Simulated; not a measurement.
# Monolayer VIBr (1T type, a generated structure): relaxation and tunnelling images, part 2 of 3

Aim: relax monolayer VIBr (1T type, a generated structure), then simulate its STM images at several biases.

DFT PBE+D3(BJ), scalar-relativistic, plane waves, PAW. The steps go on from the part before.

### 4 Relaxing the atoms

input.yaml

```yaml
crystal:
  lattice:
    - [3.9131370106, 0.0, 0.0]
    - [-1.9565685053, 3.3888760597, 0.0]
    - [0.0, 0.0, 21.0443013813]
  atoms:
    - { symbol: V, position: [0.0, 0.0, 0.5057719313], spin: 2.8 }
    - { symbol: Br, position: [0.3333333333, 0.6666666667, 0.572330778] }
    - { symbol: I, position: [0.6666666667, 0.3333333333, 0.427669222] }
basis:
  ecutwfc: 420.0
  fft_grid_basis: typed
kpoints:
  mp_grid: { grid: [9, 9, 1] }
hamiltonian:
  xc: pbe
  dispersion: d3bj
  pseudopotentials: { kind: paw }
scf:
  occupations: { method: gaussian, width: 0.05 }
output:
  forces: true
  eigenvalues: true
  populations: true
efield:
  axis: 3
  dipole_correction: true
  ramp_width: 0.04
magnetization:
  spin_polarized: true
relax:
  adjacent_minimum: "off"
  f_tol: 0.04
  max_steps: 40
```

Launch:

```console
$ dft run input.yaml --threads 1 --pin off --max-ram 2211MiB --backend cpu --events-out ev --progress --plain --runs-dir out
```

What it wrote:

```text
Warning: RAYON_NUM_THREADS=1 ignored (pool sized by the plan → 1); use --threads N
Engine: dft, aarch64-unknown-linux-gnu
Pseudopotentials: kind: paw
Pseudopotential: V, paw, valence charge 13, recommended cutoff 420 eV (normal), V.paw
Pseudopotential: Br, paw, valence charge 7, recommended cutoff 420 eV (normal), Br.paw
Pseudopotential: I, paw, valence charge 17, recommended cutoff 420 eV (normal), I.paw
Functional definition: PBE
  parameter kappa = 0.804
  parameter beta = 0.06672455060314922
  exchange = pbe_x(kappa = kappa, mu = beta*pi^2/3)
  correlation = pbe_c(beta = beta)
Crystal: 3 atoms, lattice volume = 279.071 Å³
Basis set: ecut = 420 eV, 5519 PW (Γ), exchange–correlation on 54×54×288 points (8 copies of the dense FFT grid, shifted against one another)
Bands: 24, of which v1, the nominal top of the filled ones, is band 19 counted from 1 (18 counted from 0)
Symmetry: 6 space group operations
k-points: 12 of 81 (time reversal used)
Non-local potential: V, projectors of the file, l = 0: 3, l = 1: 2, l = 2: 3, l = 3: 1
Non-local potential: Br, projectors of the file, l = 0: 2, l = 1: 2, l = 2: 2
Non-local potential: I, projectors of the file, l = 0: 2, l = 1: 2, l = 2: 2, l = 3: 2
PAW form: soft (Blöchl's): semilocal exchange-correlation on the pseudo side does not see the compensation charge
PAW one-centre angular grid: V, 590 points (default); XC on 64 Gauss nodes
PAW one-centre angular grid: Br, 110 points (default); XC on 64 Gauss nodes
PAW one-centre angular grid: I, 590 points (default); XC on 64 Gauss nodes
Initial density: superposition of atomic densities (neutral atoms: chi_scale 0, normalization atom)
Starting moments: Σ|m| = 2.8 μB on 1 of 3 sites
Initial wavefunctions: pseudopotential atomic-orbital guess
Functional: x = pbe(κ = 0.804, μ = 0.2195149727645171), c = pbe(β = 0.06672455060314922)
SCF iter   1: F=—  HF=-13210.328693 eV  |F-HF|=—  |Δ(HF+E_count)|=         —  Δρ=1.85e-2 (↑1.85e-2 ↓5.58e-3)  dr2=1.21e0  dr2_m=2.33e-1  M=3.000 μB ∫|m|=3.135 μB  β_m=1.00  ethr=3.10e-3  p=0.000 e·Å  D=1.52e-6 V/Å  ΔV_dip=-0.00 eV  dr2_dipole=2.03e-2  V_vac-E_F(+/−)=4.51/4.51 eV  ⟨swp⟩=11.3  Hψ=3608  notcnv=0
Mixer restart at iter 1: flushing history
efield: sawtooth ramp at fractional position 0.9800 (placed from the atoms, in the widest stretch of the axis that holds none; the zero of the levels goes with the place), width 0.0400; the density the first Hamiltonian is built on has a dipole p = 0.000 e·Å; the dipole correction subtracts the counter field D = 1.52e-6 V/Å, which shifts the + side's vacuum level by -0.00 eV against the − side's; the planar-averaged density in the ramp window peaks in size at 7.1e-6 e/Å³
preconditioner: auto → Resta (q_TF=auto, 1.948 Å⁻¹)  ε∞=2.3  [insulator: Δε(μ)=0.719 eV  Ē_g=8.660 eV  σ=0.050 eV  W_gap=1.00  n_scr=42 (ndim 8)  ℏωp=9.7 eV  f_vac=0.677  D(μ)=0.00/eV (n_scr^D=0)  ε∞_Penn≈2.3  vacuum switching on, ρ_ref=5.4e-3 e/Å³]
spin=Collinear: Resta preconditioning applied to the charge; magnetization (m = ρ↑ − ρ↓) channel mixes plain (no charge-response kernel on spin).
SCF iter   2: F=—  HF=-13210.867903 eV  |F-HF|=—  |Δ(HF+E_count)|=   5.39e-1  Δρ=6.54e-3 (↑6.54e-3 ↓5.96e-3)  dr2=2.57e-1  dr2_m=9.02e-3  M=3.000 μB ∫|m|=3.136 μB  β_m=1.00  ethr=3.10e-3  p=-0.034 e·Å  D=-2.20e-2 V/Å  ΔV_dip=0.46 eV  dr2_dipole=9.15e-6  V_vac-E_F(+/−)=4.32/3.85 eV  ⟨swp⟩=3.5  Hψ=1205  notcnv=0  defer=23  κ⁻¹=1.0e0(r=1)
density mixer auto → broyden: gapped, with many states about μ (density of states about μ 0.52 of a free-electron gas's, 42 screened modes)
SCF iter   3: F=—  HF=-13211.080711 eV  |F-HF|=—  |Δ(HF+E_count)|=         —  Δρ=4.34e-3 (↑4.34e-3 ↓4.04e-3)  dr2=8.52e-2  dr2_m=7.41e-4  M=3.000 μB ∫|m|=3.117 μB  β_m=1.00  ethr=6.96e-4  p=-0.033 e·Å  D=-2.12e-2 V/Å  ΔV_dip=0.45 eV  dr2_dipole=1.63e-3  V_vac-E_F(+/−)=3.72/3.27 eV  ⟨swp⟩=3.0  Hψ=872  notcnv=0  defer=23  κ⁻¹=1.0e0(r=1)
SCF iter   4: F=—  HF=-13211.178250 eV  |F-HF|=—  |Δ(HF+E_count)|=   9.75e-2  Δρ=6.23e-3 (↑6.23e-3 ↓2.30e-3)  dr2=3.60e-1  dr2_m=1.05e-2  M=3.000 μB ∫|m|=3.205 μB  β_m=1.00  ethr=1.35e-4  p=-0.009 e·Å  D=-5.93e-3 V/Å  ΔV_dip=0.12 eV  dr2_dipole=6.93e-3  V_vac-E_F(+/−)=4.28/4.16 eV  ⟨swp⟩=3.4  Hψ=1338  notcnv=0  defer=23  κ⁻¹=1.0e0(r=1)
SCF iter   5: F=—  HF=-13211.167707 eV  |F-HF|=—  |Δ(HF+E_count)|=   1.05e-2  Δρ=1.96e-3 (↑1.96e-3 ↓1.20e-3)  dr2=1.15e-2  dr2_m=1.99e-3  M=3.000 μB ∫|m|=3.180 μB  β_m=1.00  ethr=1.35e-4  p=-0.029 e·Å  D=-1.85e-2 V/Å  ΔV_dip=0.39 eV  dr2_dipole=5.46e-5  V_vac-E_F(+/−)=4.04/3.65 eV  ⟨swp⟩=4.0  Hψ=1338  notcnv=0  defer=23  κ⁻¹=7.0e-2(r=2)
SCF iter   6: F=—  HF=-13211.165996 eV  |F-HF|=—  |Δ(HF+E_count)|=   1.71e-3  Δρ=8.40e-4 (↑7.57e-4 ↓8.40e-4)  dr2=2.79e-3  dr2_m=1.74e-5  M=3.000 μB ∫|m|=3.181 μB  β_m=1.00  ethr=3.12e-5  p=-0.026 e·Å  D=-1.72e-2 V/Å  ΔV_dip=0.36 eV  dr2_dipole=2.46e-6  V_vac-E_F(+/−)=4.04/3.68 eV  ⟨swp⟩=2.6  Hψ=1074  notcnv=0  defer=22  κ⁻¹=2.2e-3(r=3)
SCF iter   7: F=—  HF=-13211.166111 eV  |F-HF|=—  |Δ(HF+E_count)|=   1.15e-4  Δρ=3.44e-4 (↑3.32e-4 ↓3.44e-4)  dr2=3.46e-4  dr2_m=1.63e-6  M=3.000 μB ∫|m|=3.181 μB  β_m=1.00  ethr=7.53e-6  p=-0.027 e·Å  D=-1.75e-2 V/Å  ΔV_dip=0.37 eV  dr2_dipole=4.91e-8  V_vac-E_F(+/−)=4.04/3.68 eV  ⟨swp⟩=2.0  Hψ=841  notcnv=0  defer=22  κ⁻¹=2.6e-4(r=4)
SCF iter   8: F=—  HF=-13211.166337 eV  |F-HF|=—  |Δ(HF+E_count)|=   2.26e-4  Δρ=9.83e-5 (↑9.74e-5 ↓9.83e-5)  dr2=3.86e-5  dr2_m=1.49e-7  M=3.000 μB ∫|m|=3.179 μB  β_m=1.00  ethr=9.35e-7  p=-0.027 e·Å  D=-1.76e-2 V/Å  ΔV_dip=0.37 eV  dr2_dipole=3.08e-7  V_vac-E_F(+/−)=4.04/3.67 eV  ⟨swp⟩=2.0  Hψ=916  notcnv=0  defer=22  κ⁻¹=1.7e-5(r=5)
SCF iter   9: F=-13211.166365 eV  HF=-13211.166367 eV  |F-HF|=1.33e-6  |Δ(HF+E_count)|=   2.94e-5  Δρ=4.27e-5 (↑4.27e-5 ↓3.07e-5)  dr2=1.04e-5  dr2_m=5.39e-7  M=3.000 μB ∫|m|=3.178 μB  ethr=1.04e-7  p=-0.027 e·Å  D=-1.75e-2 V/Å  ΔV_dip=0.37 eV  dr2_dipole=1.91e-7  V_vac-E_F(+/−)=4.03/3.67 eV  ⟨swp⟩=10.1  Hψ=3291  notcnv=0
SCF 1 converged in 9 iterations: F = -13211.166365 eV  dr2 = 1.04e-5
relax step   1: F+E_penalty+E_count = -13211.16636538 eV  Δ(F+E_penalty+E_count) = +0.000e0 eV  max|allowed force component| = 9.836e-3 eV/Å  Δτ_max = 0.0000 Å  (9 SCF iters, dr2 threshold 4.00e-5 eV, accepted)
Initial density: handed on by an earlier stage of this run
Starting moments: Σ|m| = 2.8 μB on 1 of 3 sites; this step starts from the density that it was given
Initial wavefunctions: those handed on with the density
iter 1 solved again at ethr=1.31e-8 eV; its pass at ethr=3.10e-3 eV (dr2=4.84e-6 eV) is discarded
SCF iter   1: F=—  HF=-13211.166362 eV  |F-HF|=—  |Δ(HF+E_count)|=         —  Δρ=3.49e-5 (↑3.49e-5 ↓3.17e-5)  dr2=4.84e-6  dr2_m=3.03e-7  M=3.000 μB ∫|m|=3.178 μB  β_m=1.00  ethr=1.31e-8  p=-0.027 e·Å  D=-1.75e-2 V/Å  ΔV_dip=0.37 eV  dr2_dipole=2.66e-8  V_vac-E_F(+/−)=4.04/3.67 eV  ⟨swp⟩=1.0  Hψ=1730  notcnv=0
efield: sawtooth ramp at fractional position 0.9800 (handed on by an earlier solve), width 0.0400; the density the first Hamiltonian is built on has a dipole p = -0.027 e·Å; the dipole correction subtracts the counter field D = -1.75e-2 V/Å, which shifts the + side's vacuum level by +0.37 eV against the − side's; the planar-averaged density in the ramp window peaks in size at 6.6e-6 e/Å³
preconditioner: auto → Resta (q_TF=auto, 1.948 Å⁻¹)  ε∞=2.2  [insulator: Δε(μ)=1.231 eV  Ē_g=8.682 eV  σ=0.050 eV  W_gap=1.00  n_scr=42 (ndim 8)  ℏωp=9.7 eV  f_vac=0.683  D(μ)=0.00/eV (n_scr^D=0)  ε∞_Penn≈2.2  vacuum switching on, ρ_ref=5.5e-3 e/Å³]
spin=Collinear: Resta preconditioning applied to the charge; magnetization (m = ρ↑ − ρ↓) channel mixes plain (no charge-response kernel on spin).
SCF iter   2: F=—  HF=-13211.166364 eV  |F-HF|=—  |Δ(HF+E_count)|=   2.27e-6  Δρ=2.43e-5 (↑2.43e-5 ↓2.29e-5)  dr2=2.77e-6  dr2_m=1.77e-8  M=3.000 μB ∫|m|=3.179 μB  β_m=1.00  ethr=1.31e-8  p=-0.027 e·Å  D=-1.75e-2 V/Å  ΔV_dip=0.37 eV  dr2_dipole=1.23e-8  V_vac-E_F(+/−)=4.04/3.67 eV  ⟨swp⟩=1.5  Hψ=598  notcnv=0  κ⁻¹=1.0e0(r=1)
density mixer auto → broyden: gapped, with many states about μ (density of states about μ 0.42 of a free-electron gas's, 42 screened modes)
SCF iter   3: F=—  HF=-13211.166368 eV  |F-HF|=—  |Δ(HF+E_count)|=   3.70e-6  Δρ=1.24e-5 (↑1.05e-5 ↓1.24e-5)  dr2=8.88e-7  dr2_m=8.92e-9  M=3.000 μB ∫|m|=3.179 μB  β_m=1.00  ethr=7.49e-9  p=-0.027 e·Å  D=-1.74e-2 V/Å  ΔV_dip=0.37 eV  dr2_dipole=2.50e-9  V_vac-E_F(+/−)=4.04/3.67 eV  ⟨swp⟩=2.0  Hψ=642  notcnv=0  κ⁻¹=8.8e-2(r=2)
SCF iter   4: F=—  HF=-13211.166370 eV  |F-HF|=—  |Δ(HF+E_count)|=   2.11e-6  Δρ=2.51e-6 (↑2.36e-6 ↓2.51e-6)  dr2=4.90e-8  dr2_m=2.28e-10  M=3.000 μB ∫|m|=3.179 μB  β_m=1.00  ethr=2.40e-9  p=-0.027 e·Å  D=-1.74e-2 V/Å  ΔV_dip=0.37 eV  dr2_dipole=7.69e-11  V_vac-E_F(+/−)=4.03/3.67 eV  ⟨swp⟩=2.0  Hψ=923  notcnv=0  κ⁻¹=2.1e-3(r=3)
SCF iter   5: F=-13211.166370 eV  HF=-13211.166370 eV  |F-HF|=5.44e-8  |Δ(HF+E_count)|=   1.32e-7  Δρ=2.52e-6 (↑2.52e-6 ↓1.67e-6)  dr2=8.47e-8  dr2_m=9.46e-10  M=3.000 μB ∫|m|=3.178 μB  ethr=1.32e-10  p=-0.027 e·Å  D=-1.74e-2 V/Å  ΔV_dip=0.37 eV  dr2_dipole=9.20e-10  V_vac-E_F(+/−)=4.03/3.67 eV  ⟨swp⟩=4.9  Hψ=2163  notcnv=0
SCF 2 converged in 5 iterations: F = -13211.166370 eV  dr2 = 8.47e-8
relax step   2: F+E_penalty+E_count = -13211.16637004 eV  Δ(F+E_penalty+E_count) = -4.658e-6 eV  max|allowed force component| = 9.276e-3 eV/Å  Δτ_max = 0.0000 Å  (5 SCF iters, accepted)
SCF converged after 5 iterations
Stability not checked: this state was not tested for a lower state beside it, because the mixer in use, unlike msr1, does not test its closes by its own steps (another_mixer; see scf.mixing.algorithm and scf.lower_state_search)
Magnetization: 3.0000 μB (20.0000 up, 17.0000 down)
Absolute magnetization: 3.1801 μB (∫|ρ↑−ρ↓|, with the PAW one-centre terms)
Spin contamination: 0.0223 ħ² per cell (⟨S²⟩ above its minimum at these occupations)
Per-site moments (μB) at R_I (Å): [(2.548806641511966, 1.0965155216848463), (-0.014229189228202913, 1.0965155216848463), (-0.03156332693051129, 1.1524699625259391)]
Free energy (F): -13211.166370 eV
Harris-Foulkes:  -13211.166370 eV  (|F-HF|=5.44e-8)
Internal energy: -13211.166370 eV  (E = F + TS)
E sigma→0 (E₀):  -13211.166370 eV
Fermi energy:    -0.138928 eV
Dipole field:    D = -0.017371 V/Å  (p = -0.026790 e·Å, saw-weighted, corrected)
Work function:   Φ+ = 4.0328 eV   Φ− = 3.6672 eV
Levels:          The Fermi level and band energies are counted from a zero that moves with the ramp; work functions are not
--- Per-component energies (eV) ---
  E_band       = -941.644668
  E_kinetic    = 657.054160
  E_local      = -23831.201410  (includes V_loc(G=0)·N_el)
  E_nonlocal   = -58.617147
  E_hartree    = 11659.883175
  E_xc         = -521.058156
  E_vxc        = -394.901337  (∫ρ·V_xc dr)
  E_paw        = -8180.882588  (= ΣΔE_a)
  E_vpaw       = -633.525392  (= ΣTr[D̂ρ^β])
  E_aug_tail   = 0.000266  (compensation charges beyond the density's cutoff)
  E_efield     = 0.000233  (sawtooth field / dipole correction)
  E_vefield    = -0.236512  (∫n·V_field dr)
  E_ewald      = 7064.411854
  E_disp       = -0.756756  (pairwise vdW)
  E_smearing   = -0.000000  (= −TS)
  E_closure    = 0.000000  (closes the sum)
  Σ components = -13211.166370   (vs F -13211.166370, Δ=0.00e0)
--- Forces (eV/Å), atoms counted from 1 ---
  atom   1  V     -0.00000000    -0.00000000    -0.00493710
  atom   2  Br    -0.00000000    -0.00000000     0.00926564
  atom   3  I      0.00000000     0.00000000    -0.00435837
  max |Σ_I F_I| component: 2.98e-5 eV/Å
--- Band table (eV; the first three rows and the last of 24) ---
  k-point 0 ↑: bands = ["-65.3976", "-46.4208", "-46.4208", "-46.4101", "-46.4101", "-46.4043", "-39.3157", "-39.2908", "-39.2908", "-16.8365", "-14.6169", "-6.1912", "-4.5662", "-4.5662", "-3.6514", "-2.7012", "-2.7012", "-1.3482", "-1.3482", "-1.0994", "0.9520", "0.9520", "2.0099", "3.0371"]
  k-point 1 ↑: bands = ["-65.3975", "-46.4208", "-46.4206", "-46.4102", "-46.4101", "-46.4042", "-39.3153", "-39.2926", "-39.2912", "-16.7961", "-14.5551", "-6.1042", "-4.8663", "-4.5705", "-3.5741", "-3.2799", "-2.9106", "-1.3301", "-1.1949", "-0.9519", "0.6481", "0.8991", "2.4257", "3.3563"]
  k-point 2 ↑: bands = ["-65.3973", "-46.4207", "-46.4200", "-46.4103", "-46.4101", "-46.4038", "-39.3143", "-39.2971", "-39.2922", "-16.6928", "-14.3870", "-5.9294", "-5.3729", "-4.5883", "-4.4259", "-3.4489", "-3.2909", "-1.4234", "-0.9812", "-0.7919", "0.4754", "0.8451", "3.2057", "3.6449"]
  k-point 11 ↓: bands = ["-62.8550", "-46.4272", "-46.4271", "-46.4179", "-46.4176", "-46.4106", "-36.8047", "-36.7737", "-36.7736", "-16.4508", "-13.9089", "-5.7698", "-5.6129", "-5.4993", "-4.7198", "-4.2368", "-3.9292", "1.5605", "1.7187", "1.7309", "1.9121", "2.2025", "4.5097", "5.1614"]
--- Relaxed structure (2 steps of the walk, 2 accepted, 0 SCFs on fresh bases) ---
  F+E_penalty+E_count = -13211.16637004 eV   max|allowed force component| = 9.276e-3 eV/Å
  atoms:
    - { symbol: V, position: [0.0, 0.0, 0.5057719313] }
    - { symbol: Br, position: [0.3333333333333333, 0.6666666666666666, 0.572330778] }
    - { symbol: I, position: [0.6666666666666666, 0.3333333333333333, 0.42766922199999996] }
--- Löwdin populations: 3 sites ---
  site symbol       q [e]    m [muB]
     0      V     12.3585     3.0430
     1     Br      7.2908    -0.0341
     2      I     17.1952    -0.0673
  spilling = 0.004204 (of n_electrons = 37.000000)
```

Wall time 42 s (1 thread of Arm Neoverse V1, shared host); peak memory 0.53 GiB.

The steps of the relaxation:

| step | energy from step 1 (eV/cell) | largest force component (eV/Å) |
| --- | --- | --- |
| 1 | 0.0000 | 0.0098 |
| 2 | 0.0000 | 0.0093 |

Step 1 is the start.

This gives gap on the mesh 1.23 eV; dipole along +c -0.027 e·Å per cell.

(Continued in part 3 of 3.)
